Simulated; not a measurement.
# CuO (CsCl type): one cell, many starting occupations, part 2 of 4

Aim: start the open shells of CuO (CsCl type) from different occupation matrices at one fixed cell, and see in which states the SCF ends. Cell and atoms stay fixed. The cell was built by placing the elements on the sites of a structure type; the runs don't test whether it is the stable form.

DFT PBE+U (U_eff = 7 eV on Cu d), plane waves, PAW. Earlier steps stand in the parts before.

**4. Random orbitals: single harmonics, first filling**

File input.yaml:

```yaml
crystal:
  lattice:
    - [2.55255061, 0.0, 0.0]
    - [0.0, 2.55255061, 0.0]
    - [0.0, 0.0, 2.55255061]
  atoms:
    - { symbol: Cu, position: [0.0, 0.0, 0.0], spin: 1.0, spin_axis: [0.57735, 0.57735, 0.57735] }
    - { symbol: O, position: [0.5, 0.5, 0.5] }
basis:
  ecutwfc: 420
  ecutrho_ratio: 4
kpoints:
  mp_grid: { grid: [7, 7, 7] }
hamiltonian:
  xc: pbe
  hubbard:
    sites:
      - { site: 0, l: d, u_eff: 7.0, starting_ns: [{ occupation_matrix: s0 }] }
    occupation_matrices:
      s0:
        spinor_matrix:
          - [[0.97, 0.0], [0.0, 0.0], [0.0, 0.0], [0.0, 0.0], [0.0, 0.0], [0.0, 0.0], [0.0, 0.0], [0.0, 0.0], [0.0, 0.0], [0.0, 0.0]]
          - [[0.0, 0.0], [0.97, 0.0], [0.0, 0.0], [0.0, 0.0], [0.0, 0.0], [0.0, 0.0], [0.0, 0.0], [0.0, 0.0], [0.0, 0.0], [0.0, 0.0]]
          - [[0.0, 0.0], [0.0, 0.0], [0.97, 0.0], [0.0, 0.0], [0.0, 0.0], [0.0, 0.0], [0.0, 0.0], [0.0, 0.0], [0.0, 0.0], [0.0, 0.0]]
          - [[0.0, 0.0], [0.0, 0.0], [0.0, 0.0], [0.76924, 0.0], [0.0, 0.0], [0.0, 0.0], [0.0, 0.0], [0.0, 0.0], [0.27424, -0.27424], [0.0, 0.0]]
          - [[0.0, 0.0], [0.0, 0.0], [0.0, 0.0], [0.0, 0.0], [0.97, 0.0], [0.0, 0.0], [0.0, 0.0], [0.0, 0.0], [0.0, 0.0], [0.0, 0.0]]
          - [[0.0, 0.0], [0.0, 0.0], [0.0, 0.0], [0.0, 0.0], [0.0, 0.0], [0.97, 0.0], [0.0, 0.0], [0.0, 0.0], [0.0, 0.0], [0.0, 0.0]]
          - [[0.0, 0.0], [0.0, 0.0], [0.0, 0.0], [0.0, 0.0], [0.0, 0.0], [0.0, 0.0], [0.97, 0.0], [0.0, 0.0], [0.0, 0.0], [0.0, 0.0]]
          - [[0.0, 0.0], [0.0, 0.0], [0.0, 0.0], [0.0, 0.0], [0.0, 0.0], [0.0, 0.0], [0.0, 0.0], [0.97, 0.0], [0.0, 0.0], [0.0, 0.0]]
          - [[0.0, 0.0], [0.0, 0.0], [0.0, 0.0], [0.27424, 0.27424], [0.0, 0.0], [0.0, 0.0], [0.0, 0.0], [0.0, 0.0], [0.22076, 0.0], [0.0, 0.0]]
          - [[0.0, 0.0], [0.0, 0.0], [0.0, 0.0], [0.0, 0.0], [0.0, 0.0], [0.0, 0.0], [0.0, 0.0], [0.0, 0.0], [0.0, 0.0], [0.97, 0.0]]
    ns_hold: { iters: 12 }
scf:
  occupations: { method: gaussian, width: 0.05 }
  lower_state_search: "off"
  max_iter: 150
output:
  forces: true
  stress: true
  eigenvalues: true
  populations: true
  hubbard: { sites: [{ site: 0, l: d }] }
  write_density: true
  write_potential: true
  elf: true
  volumetric_format: npy
magnetization:
  noncollinear: true
  spin_orbit: true
```

The typed matrices put 0.97 on the chosen orbitals and 0.02 on the others, and are held for 12 cycles. This run includes spin–orbit coupling.

Started as:

```bash
$ dft run input.yaml --threads 2 --pin off --max-ram 3072MiB --backend cpu --events-out ev --progress --plain --runs-dir out
```

The log of the run:

```text
Warning: crystal.symmetry: narrowed to the stabiliser of the occupation matrices — unitary ops 6 → 2, anti-unitary 6 → 2; lowered by the specified shell (site 0, l: d); largest admitted image defect 1.3e-15, smallest excluded 5.6e-1 — at a splitting's scale: the group the occupation matrices' own texture admits
[... 1 line left out ...]
Warning: RAYON_NUM_THREADS=2 ignored (pool sized by the plan → 2); use --threads N
Cu: projections on atomic orbitals take those of the free atom [Ne] 3s2 3p6 3d10 4s1, of charge +0.00 (hamiltonian.pseudopotentials.projection_atoms); the dataset's partial waves leave at most 2.0e-9 of an orbital's norm unspanned inside its sphere
O: projections on atomic orbitals take those of the free atom [He] 2s2 2p4, of charge +0.00 (hamiltonian.pseudopotentials.projection_atoms); the dataset's partial waves leave at most 1.5e-11 of an orbital's norm unspanned inside its sphere
Engine: dft, aarch64-unknown-linux-gnu
Pseudopotentials: kind: paw_fr
Pseudopotential: Cu, paw_fr, valence charge 19, recommended cutoff 420 eV (normal), Cu.paw#standard-fr
Pseudopotential: O, paw_fr, valence charge 6, recommended cutoff 420 eV (normal), O.paw#standard-fr
Functional definition: PBE
  parameter kappa = 0.804
  parameter beta = 0.06672455060314922
  exchange = pbe_x(kappa = kappa, mu = beta*pi^2/3)
  correlation = pbe_c(beta = beta)
Crystal: 2 atoms, lattice volume = 16.631 Å³
Basis set: ecut = 420 eV, 341 PW (Γ), exchange–correlation on 36×36×36 points (8 copies of the dense FFT grid, shifted against one another)
Bands: 34, of which v1, the nominal top of the filled ones, is band 25 counted from 1 (24 counted from 0)
Symmetry: 2 space group operations + 2 with time reversal
k-points: 100 of 343 (time reversal used)
Projection manifold: j_resolved (fully-relativistic pseudo-atomic orbitals)
Non-local potential: Cu, projectors of the file, l = 0: 3, l = 1: 4, l = 2: 6, l = 3: 2
Non-local potential: O, projectors of the file, l = 0: 2, l = 1: 4, l = 2: 2
PAW form: soft (Blöchl's): semilocal exchange-correlation on the pseudo side does not see the compensation charge
PAW one-centre angular grid: Cu, 590 points (default); XC on 64 Gauss nodes
PAW one-centre angular grid: O, 110 points (default); XC on 64 Gauss nodes
Initial density: superposition of atomic densities (chi_scale 0.1, normalization cell, long waves kept (reshape's long-wave potential 0.00 eV rms))
Starting moments: Σ|m| = 1 μB on 1 of 2 sites
Initial wavefunctions: pseudopotential atomic-orbital guess
Functional: x = pbe(κ = 0.804, μ = 0.2195149727645171), c = pbe(β = 0.06672455060314922)
SCF iter   1: F=—  HF=-7187.394951 eV  |F-HF|=—  |Δ(HF+E_count)|=         —  Δρ=1.25e-1  dr2=1.67e0  dr2_m=2.41e-1  ethr=3.10e-3  |M|=9.98e-1 ∫|m|=1.02e0 μB  |m|>n=0.0e0 m-floor=0.0e0 τ_xc=7.3e-16 mc-row=0.0e0  β_m=0.30  ⟨swp⟩=6.2  Hψ=15897  notcnv=0  defer=31
preconditioner: auto → none  [metal: Δε(μ)=0.018 eV  Ē_g=17.732 eV  σ=0.050 eV  W_gap=0.20  n_scr=6 (ndim 8)  ℏωp=37.5 eV  f_vac=0.000  D(μ)=0.44/eV (n_scr^D=0)  sad-step TF]
SCF iter   2: F=—  HF=-7187.401837 eV  |F-HF|=—  |Δ(HF+E_count)|=   6.89e-3  Δρ=6.27e-2  dr2=2.98e-1  dr2_m=1.16e-1  ethr=3.10e-3  |M|=9.55e-1 ∫|m|=9.77e-1 μB  |m|>n=0.0e0 m-floor=0.0e0 τ_xc=3.9e-4 mc-row=0.0e0  β_m=0.30  ⟨swp⟩=2.5  Hψ=5812  notcnv=0  defer=234
SCF iter   3: F=—  HF=-7187.422261 eV  |F-HF|=—  |Δ(HF+E_count)|=   2.04e-2  Δρ=4.06e-2  dr2=1.71e-1  dr2_m=5.94e-2  ethr=1.19e-3  |M|=9.65e-1 ∫|m|=9.89e-1 μB  |m|>n=0.0e0 m-floor=0.0e0 τ_xc=5.8e-4 mc-row=0.0e0  β_m=0.30  ⟨swp⟩=2.0  Hψ=4177  notcnv=0  defer=234
SCF iter   4: F=—  HF=-7187.413231 eV  |F-HF|=—  |Δ(HF+E_count)|=   9.03e-3  Δρ=2.26e-2  dr2=2.88e-2  dr2_m=5.84e-2  ethr=6.83e-4  |M|=8.94e-1 ∫|m|=9.18e-1 μB  |m|>n=0.0e0 m-floor=0.0e0 τ_xc=6.6e-4 mc-row=0.0e0  β_m=0.30  ⟨swp⟩=2.2  Hψ=4928  notcnv=0  defer=234
SCF iter   5: F=—  HF=-7187.430145 eV  |F-HF|=—  |Δ(HF+E_count)|=   1.69e-2  Δρ=1.38e-2  dr2=3.07e-2  dr2_m=1.85e-2  ethr=1.15e-4  |M|=9.68e-1 ∫|m|=9.95e-1 μB  |m|>n=0.0e0 m-floor=0.0e0 τ_xc=7.1e-4 mc-row=0.0e0  β_m=1.00  ⟨swp⟩=2.2  Hψ=5801  notcnv=0  defer=228
SCF iter   6: F=—  HF=-7187.435340 eV  |F-HF|=—  |Δ(HF+E_count)|=   5.20e-3  Δρ=5.22e-3  dr2=1.78e-3  dr2_m=3.12e-3  ethr=1.15e-4  |M|=9.83e-1 ∫|m|=1.02e0 μB  |m|>n=0.0e0 m-floor=0.0e0 τ_xc=8.5e-4 mc-row=0.0e0  β_m=0.30  ⟨swp⟩=2.6  Hψ=5489  notcnv=0  defer=228
SCF iter   7: F=—  HF=-7187.440993 eV  |F-HF|=—  |Δ(HF+E_count)|=   5.65e-3  Δρ=6.73e-3  dr2=3.57e-3  dr2_m=5.18e-3  ethr=7.14e-6  |M|=9.83e-1 ∫|m|=1.02e0 μB  |m|>n=0.0e0 m-floor=0.0e0 τ_xc=8.8e-4 mc-row=0.0e0  β_m=0.30  ⟨swp⟩=2.2  Hψ=5379  notcnv=0  defer=228
Mixer restart at iter 7: flushing history
spin-set hold released at iteration 7 (site moments contracting): the magnetisation degrees of freedom join the quasi-Newton model from the next iteration; the mixer history was flushed
SCF iter   8: F=—  HF=-7187.444224 eV  |F-HF|=—  |Δ(HF+E_count)|=   3.23e-3  Δρ=5.32e-3  dr2=4.25e-3  dr2_m=1.00e-3  ethr=7.14e-6  |M|=9.94e-1 ∫|m|=1.03e0 μB  |m|>n=0.0e0 m-floor=0.0e0 τ_xc=8.9e-4 mc-row=0.0e0  β_m=0.32  ⟨swp⟩=2.0  Hψ=5535  notcnv=0  defer=228
SCF iter   9: F=—  HF=-7187.446308 eV  |F-HF|=—  |Δ(HF+E_count)|=   2.08e-3  Δρ=9.07e-3  dr2=1.07e-2  dr2_m=4.71e-3  ethr=7.14e-6  |M|=9.91e-1 ∫|m|=1.03e0 μB  |m|>n=0.0e0 m-floor=0.0e0 τ_xc=9.1e-4 mc-row=0.0e0  β_m=0.12  ⟨swp⟩=2.0  Hψ=5667  notcnv=0  defer=228
[... 24 lines left out ...]
SCF iter  33: F=—  HF=-7189.037225 eV  |F-HF|=—  |Δ(HF+E_count)|=   4.64e-2  Δρ=1.74e-2  dr2=4.31e-2  dr2_m=1.80e-2  ethr=1.23e-8  |M|=9.96e-1 ∫|m|=1.06e0 μB  |m|>n=0.0e0 m-floor=0.0e0 τ_xc=1.2e-3 mc-row=0.0e0  β_m=0.94  ⟨swp⟩=4.6  Hψ=11839  notcnv=0  defer=238
SCF iter  34: F=—  HF=-7189.045392 eV  |F-HF|=—  |Δ(HF+E_count)|=   8.17e-3  Δρ=1.20e-2  dr2=1.75e-2  dr2_m=4.37e-3  ethr=1.23e-8  |M|=9.98e-1 ∫|m|=1.08e0 μB  |m|>n=0.0e0 m-floor=0.0e0 τ_xc=7.8e-4 mc-row=0.0e0  β_m=0.73  ⟨swp⟩=4.3  Hψ=10545  notcnv=0  defer=238
SCF iter  35: F=—  HF=-7189.043697 eV  |F-HF|=—  |Δ(HF+E_count)|=   1.70e-3  Δρ=5.53e-3  dr2=4.01e-3  dr2_m=1.34e-3  ethr=1.23e-8  |M|=9.98e-1 ∫|m|=1.09e0 μB  |m|>n=0.0e0 m-floor=0.0e0 τ_xc=4.8e-4 mc-row=0.0e0  β_m=0.87  ⟨swp⟩=3.0  Hψ=9525  notcnv=0  defer=238
SCF iter  36: F=—  HF=-7189.043633 eV  |F-HF|=—  |Δ(HF+E_count)|=   6.39e-5  Δρ=3.53e-3  dr2=1.34e-3  dr2_m=2.47e-4  ethr=1.23e-8  |M|=9.98e-1 ∫|m|=1.08e0 μB  |m|>n=0.0e0 m-floor=0.0e0 τ_xc=2.7e-4 mc-row=0.0e0  β_m=0.66  ⟨swp⟩=3.0  Hψ=7324  notcnv=0  defer=238
SCF iter  37: F=—  HF=-7189.043387 eV  |F-HF|=—  |Δ(HF+E_count)|=   2.46e-4  Δρ=5.97e-4  dr2=4.46e-5  dr2_m=1.20e-5  ethr=1.23e-8  |M|=9.98e-1 ∫|m|=1.09e0 μB  |m|>n=0.0e0 m-floor=0.0e0 τ_xc=2.2e-4 mc-row=0.0e0  β_m=0.83  ⟨swp⟩=3.0  Hψ=6972  notcnv=0  defer=238
SCF iter  38: F=—  HF=-7189.043392 eV  |F-HF|=—  |Δ(HF+E_count)|=   5.04e-6  Δρ=4.33e-4  dr2=7.22e-6  dr2_m=1.23e-5  ethr=1.23e-8  |M|=9.98e-1 ∫|m|=1.09e0 μB  |m|>n=0.0e0 m-floor=0.0e0 τ_xc=1.7e-4 mc-row=0.0e0  β_m=0.82  ⟨swp⟩=2.1  Hψ=5684  notcnv=0  defer=238
SCF iter  39: F=—  HF=-7189.043395 eV  |F-HF|=—  |Δ(HF+E_count)|=   3.18e-6  Δρ=4.44e-5  dr2=1.92e-7  dr2_m=8.70e-8  ethr=1.23e-8  |M|=9.98e-1 ∫|m|=1.09e0 μB  |m|>n=0.0e0 m-floor=0.0e0 τ_xc=1.7e-4 mc-row=0.0e0  β_m=0.82  ⟨swp⟩=2.0  Hψ=4772  notcnv=0  defer=238
iter 40 did not close the SCF: its close was put off for a magnetic moment that had not settled (scf_convergence_deferred on its scf_iter line)
SCF iter  40: F=-7189.043395 eV  HF=-7189.043395 eV  |F-HF|=1.36e-8  |Δ(HF+E_count)|=   1.63e-7  Δρ=2.37e-5  dr2=7.57e-9  dr2_m=2.71e-8  ethr=4.00e-10  |M|=9.98e-1 ∫|m|=1.09e0 μB  |m|>n=0.0e0 m-floor=0.0e0 τ_xc=1.7e-4 mc-row=0.0e0  β_m=0.91  ⟨swp⟩=10.1  Hψ=22478  notcnv=0
SCF iter  41: F=-7189.043395 eV  HF=-7189.043396 eV  |F-HF|=7.29e-9  |Δ(HF+E_count)|=   3.50e-8  Δρ=7.58e-6  dr2=6.25e-9  dr2_m=1.93e-9  ethr=3.03e-11  |M|=9.98e-1 ∫|m|=1.09e0 μB  |m|>n=0.0e0 m-floor=0.0e0 τ_xc=1.7e-4 mc-row=0.0e0  ⟨swp⟩=4.3  Hψ=17052  notcnv=0
WARN: hamiltonian.hubbard: on 1 of 1 specified blocks the occupation matrix of this SCF's result fails the test of the specified filling. At site 0 (sites count from 0 in the list of atoms of the cell that this SCF solves) the least filled combination of the orbitals specified full has occupation 0.896, and the fullest combination of the orbitals specified empty has occupation 0.996; the filling counts as kept where the first is at least 0.75 and exceeds the second by more than 0.25. The state of this SCF's result may not hold the specified filling, though these bounds can also misjudge a state that does. This warning does not say which state is lower in energy, or whether the specified filling is a self-consistent state at all; see hamiltonian.hubbard.sites[].starting_ns, Limitations, and scf.initial_density.shell_occupations in the input reference
SCF 1 converged in 41 iterations: F = -7189.043395 eV  dr2 = 6.25e-9
SCF converged after 41 iterations
Magnetization: |M| = 0.9981 μB,  M = (-0.4530, -0.4530, -0.7654) μB
Absolute magnetization: 1.0852 μB (∫|m|, with the PAW one-centre terms)
  site 0: m = (-0.1426, -0.1426, -0.2411) μB, |m| = 0.3143 μB  (R = 0.91 Å)
  site 1: m = (-0.3212, -0.3212, -0.5428) μB, |m| = 0.7078 μB  (R = 0.91 Å)
Free energy (F): -7189.043395 eV
Harris-Foulkes:  -7189.043396 eV  (|F-HF|=7.29e-9)
Internal energy: -7189.042180 eV  (E = F + TS)
E sigma→0 (E₀):  -7189.042788 eV
Entropy (-TS):   -0.001215 eV (-0.608 meV/atom)
Fermi energy:    14.651029 eV
--- Per-component energies (eV) ---
  E_band       = -351.232651
  E_kinetic    = 475.035989
  E_local      = -4332.378612  (includes V_loc(G=0)·N_el)
  E_nonlocal   = 454.786079
  E_hartree    = 1900.399543
  E_xc         = -161.730235
  E_vxc        = -207.703067  (∫ρ·V_xc dr)
  E_hubbard    = 0.991069  (on-site DFT+U / exact-exchange correction)
  E_vhub       = -31.933320  (the Hubbard potential's part of the band-sum identity)
  E_paw        = -1833.231923  (= ΣΔE_a)
  E_vpaw       = -509.835855  (= ΣTr[D̂ρ^β])
  E_aug_tail   = 0.002747  (compensation charges beyond the density's cutoff)
  E_ewald      = -3692.916837
  E_smearing   = -0.001215  (= −TS)
  E_closure    = 0.000000  (closes the sum)
  Σ components = -7189.043395   (vs F -7189.043395, Δ=0.00e0)
--- Hubbard shell moments (per corrected site; Tr N, ν in electrons; μ in μ_B) ---
  shell 0: Tr N=9.6902  μ_S=(-0.1263, -0.1263, -0.2134)  μ_L=(-0.0187, -0.0187, -0.0320)  μ=(-0.1450, -0.1450, -0.2454)  ν=0.0102 along (-0.454, -0.454, -0.767)
--- Specified on-site occupations, and those of the state reported ---
  electrons in the specified blocks: 8.7500 specified, 9.6902 found
  site 0 (l=d): largest change of an orbital's occupation 0.9756; electrons 8.7500 specified, 9.6902 found; spectral distance 0.8827
--- Forces (eV/Å), atoms counted from 1 ---
  atom   1  Cu     0.00000000     0.00000000     0.00000000
  atom   2  O     -0.00000000     0.00000000     0.00000000
  max |Σ_I F_I| component: 4.77e-18 eV/Å
--- Stress (GPa, compression-positive) ---
       29.310233       0.018301       0.066416
        0.018301      29.310233       0.066416
        0.066261       0.066261      29.315679
  P = ⅓ Tr σ = 29.3120 GPa (293.120 kbar)
--- Band table (eV; the first three rows and the last of 100) ---
[... 4 lines left out ...]
Occupation matrices written to <dir>
--- Löwdin populations: 2 sites ---
  site symbol       q [e]
     0     Cu     18.1641
     1      O      6.7388
  spilling = 0.003883 (of n_electrons = 25.000000)
--- Occupation matrices: 1 shell (run DFT+U table (all-electron-ortho-atomic); ε = 1.52e-3) ---
  Cu0 d_3D: site group Oh (m-3m)
  Cu0 d_3D spinor Tr n = 9.6902  λ = 0.896 0.907 0.916 0.993 0.993 0.996 0.996 0.998 0.998 0.998  [xz 0.39 (T2g 1.00) E5/2g(0.70) | xy 0.60 (T2g 1.00) G3/2g(0.63) | xz 0.40 (T2g 1.00) G3/2g(1.00) | 2× z2 0.50 (Eg 1.00) G3/2g(1.00) | 2× z2 0.50 (Eg 1.00) G3/2g(1.00) | 3× xz 0.33 (T2g 1.00) G3/2g(0.69)]
  specified occupation → Cu0 d_3D spinor: matrix, ‖Δ‖_F = 0.9840, Tr Δ = -0.9402, displaced = 0.6611, d_λ = 0.8827; orbital distance = 1.4142
  Tr n, λ and their labels are of the run-group-symmetrised matrices; stabiliser: 4 of 96 elements of G0×{1,Θ} (closed), max defect 3.7e-15 at τ = 3.2e-4
```

Wall time 44 s (2 threads of Arm Neoverse V2, shared host); peak memory 0.51 GiB.

Result: no gap, pressure 29.3 GPa, moments in spheres Cu1 (-0.14, -0.14, -0.24); O2 (-0.32, -0.32, -0.54) μB, largest force component 0.00 eV/Å, 2 symmetry operations imposed. The program reports that the typed filling wasn't kept.

How the shells are filled (orbitals counted by the eigenvalues of the occupation matrices):

```
         shell     channel  electrons  over 0.8  0.2 to 0.8  under 0.2
Cu 3d (atom 1)  both spins       9.69        10           0          0
```

Spin moments on the atoms, as numbers:

```
atom  x (μB)  y (μB)  z (μB)
 Cu1   -0.14   -0.14   -0.24
  O2   -0.32   -0.32   -0.54
```

Density in a lattice plane of the grid's cell (edges 2.55 and 2.55 Å, at 0.000 of the third edge), which holds Cu.

Values in e/Å³, 12 rows by 12 columns:
```
45.77 30.30 10.58  2.76  0.72  0.29  0.22  0.29  0.72  2.76 10.59 30.30
15.05 10.58  4.39  1.42  0.47  0.25  0.20  0.25  0.47  1.42  4.39 10.59
 3.60  2.76  1.42  0.60  0.30  0.21  0.19  0.21  0.30  0.60  1.42  2.76
 0.86  0.72  0.47  0.30  0.22  0.19  0.18  0.19  0.22  0.30  0.47  0.72
 0.32  0.29  0.25  0.21  0.19  0.18  0.18  0.18  0.19  0.21  0.25  0.29
 0.23  0.22  0.20  0.19  0.18  0.18  0.18  0.18  0.18  0.19  0.20  0.22
 0.32  0.29  0.25  0.21  0.19  0.18  0.18  0.18  0.19  0.21  0.25  0.29
 0.86  0.72  0.47  0.30  0.22  0.19  0.18  0.19  0.22  0.30  0.47  0.72
 3.60  2.76  1.42  0.60  0.30  0.21  0.19  0.21  0.30  0.60  1.42  2.76
15.05 10.59  4.39  1.42  0.47  0.25  0.20  0.25  0.47  1.42  4.39 10.58
45.77 30.30 10.59  2.76  0.72  0.29  0.22  0.29  0.72  2.76 10.58 30.30
70.56 45.77 15.05  3.60  0.86  0.32  0.23  0.32  0.86  3.60 15.05 45.77
```
Columns run along the first of these edges and rows up along the second, over one cell in 12 and 12 even steps from the bottom left corner. Atoms in the plane (fractional): Cu at (0.00, 0.00).

ELF in the same plane.

Values, 12 rows by 12 columns:
```
0.83 0.70 0.41 0.23 0.16 0.12 0.11 0.12 0.16 0.23 0.41 0.70
0.50 0.41 0.27 0.18 0.13 0.11 0.10 0.11 0.13 0.18 0.27 0.41
0.25 0.23 0.18 0.14 0.10 0.09 0.09 0.09 0.10 0.14 0.18 0.23
0.17 0.16 0.13 0.10 0.09 0.08 0.08 0.08 0.09 0.10 0.13 0.16
0.12 0.12 0.11 0.09 0.08 0.08 0.07 0.08 0.08 0.09 0.11 0.12
0.11 0.11 0.10 0.09 0.08 0.07 0.07 0.07 0.08 0.09 0.10 0.11
0.12 0.12 0.11 0.09 0.08 0.08 0.07 0.08 0.08 0.09 0.11 0.12
0.17 0.16 0.13 0.10 0.09 0.08 0.08 0.08 0.09 0.10 0.13 0.16
0.25 0.23 0.18 0.14 0.10 0.09 0.09 0.09 0.10 0.14 0.18 0.23
0.50 0.41 0.27 0.18 0.13 0.11 0.10 0.11 0.13 0.18 0.27 0.41
0.83 0.70 0.41 0.23 0.16 0.12 0.11 0.12 0.16 0.23 0.41 0.70
0.92 0.83 0.50 0.25 0.17 0.12 0.11 0.12 0.17 0.25 0.50 0.83
```
Columns run along the first of these edges and rows up along the second, over one cell in 12 and 12 even steps from the bottom left corner. Atoms in the plane (fractional): Cu at (0.00, 0.00).

Both are smooth fields of the valence electrons: close to the nuclei they are not physical.

Maxima of ELF outside the ion cores: 0.80 in the shell around O, 0.6 Å from O.

The z part of the spin density in a lattice plane of the grid's cell (edges 2.55 and 2.55 Å, at 0.000 of the third edge), which holds Cu.

Values in e/Å³, 12 rows by 12 columns:
```
-0.75 -0.49 -0.15 -0.02  0.01  0.01  0.01  0.01  0.00 -0.02 -0.15 -0.49
-0.19 -0.16 -0.07 -0.02  0.00  0.01  0.01  0.01  0.00 -0.02 -0.07 -0.15
-0.01 -0.02 -0.02  0.00  0.00  0.01  0.01  0.01  0.00  0.00 -0.02 -0.02
 0.01  0.00  0.00  0.00  0.01  0.00  0.00  0.00  0.01  0.01  0.00  0.01
 0.01  0.01  0.01  0.01  0.00  0.00  0.00  0.00  0.00  0.01  0.01  0.01
 0.01  0.01  0.01  0.01  0.00  0.00  0.00  0.00  0.00  0.01  0.01  0.01
 0.01  0.01  0.01  0.01  0.00  0.00  0.00  0.00  0.00  0.01  0.01  0.01
 0.01  0.01  0.00  0.01  0.01  0.00  0.00  0.00  0.01  0.00  0.00  0.00
-0.01 -0.02 -0.02  0.00  0.00  0.01  0.01  0.01  0.00  0.00 -0.02 -0.02
-0.19 -0.15 -0.07 -0.02  0.00  0.01  0.01  0.01  0.00 -0.02 -0.07 -0.16
-0.75 -0.49 -0.15 -0.02  0.00  0.01  0.01  0.01  0.01 -0.02 -0.15 -0.49
-1.19 -0.75 -0.20 -0.01  0.01  0.01  0.01  0.01  0.01 -0.01 -0.20 -0.75
```
Columns run along the first of these edges and rows up along the second, over one cell in 12 and 12 even steps from the bottom left corner. Atoms in the plane (fractional): Cu at (0.00, 0.00).

ELF in the plane through atom 1 (Cu) and two of its nearest O neighbours, 7.2 Å on a side, that atom in the middle and its first bond to the right.

Values, 10 rows by 13 columns:
```
0.79 0.48 0.11 0.24 0.24 0.10 0.39 0.78 0.71 0.14 0.18 0.29 0.14
0.12 0.20 0.15 0.12 0.52 0.70 0.25 0.09 0.17 0.18 0.11 0.30 0.70
0.22 0.89 0.30 0.18 0.77 0.46 0.68 0.13 0.68 0.61 0.12 0.73 0.45
0.12 0.14 0.12 0.10 0.29 0.43 0.15 0.11 0.14 0.12 0.11 0.13 0.48
0.13 0.48 0.77 0.78 0.18 0.20 0.50 0.21 0.20 0.78 0.76 0.49 0.13
0.13 0.49 0.76 0.78 0.20 0.21 0.50 0.20 0.18 0.78 0.77 0.48 0.13
0.48 0.13 0.11 0.12 0.14 0.11 0.15 0.43 0.29 0.10 0.12 0.14 0.12
0.45 0.73 0.12 0.61 0.68 0.13 0.68 0.46 0.77 0.18 0.30 0.89 0.22
0.70 0.30 0.11 0.18 0.17 0.09 0.25 0.70 0.52 0.12 0.15 0.20 0.12
0.14 0.29 0.18 0.14 0.71 0.78 0.39 0.10 0.24 0.24 0.11 0.48 0.79
```
Atoms in the plane (Å from the middle): O (-0.7, 2.1), Cu (1.5, 2.1), O (2.2, 0.0), Cu (-2.9, 2.1), O (-2.2, 0.0), Cu (0.0, 0.0), O (0.7, -2.1), Cu (2.9, -2.1), Cu (-1.5, -2.1).

[end of part 2 of 4]
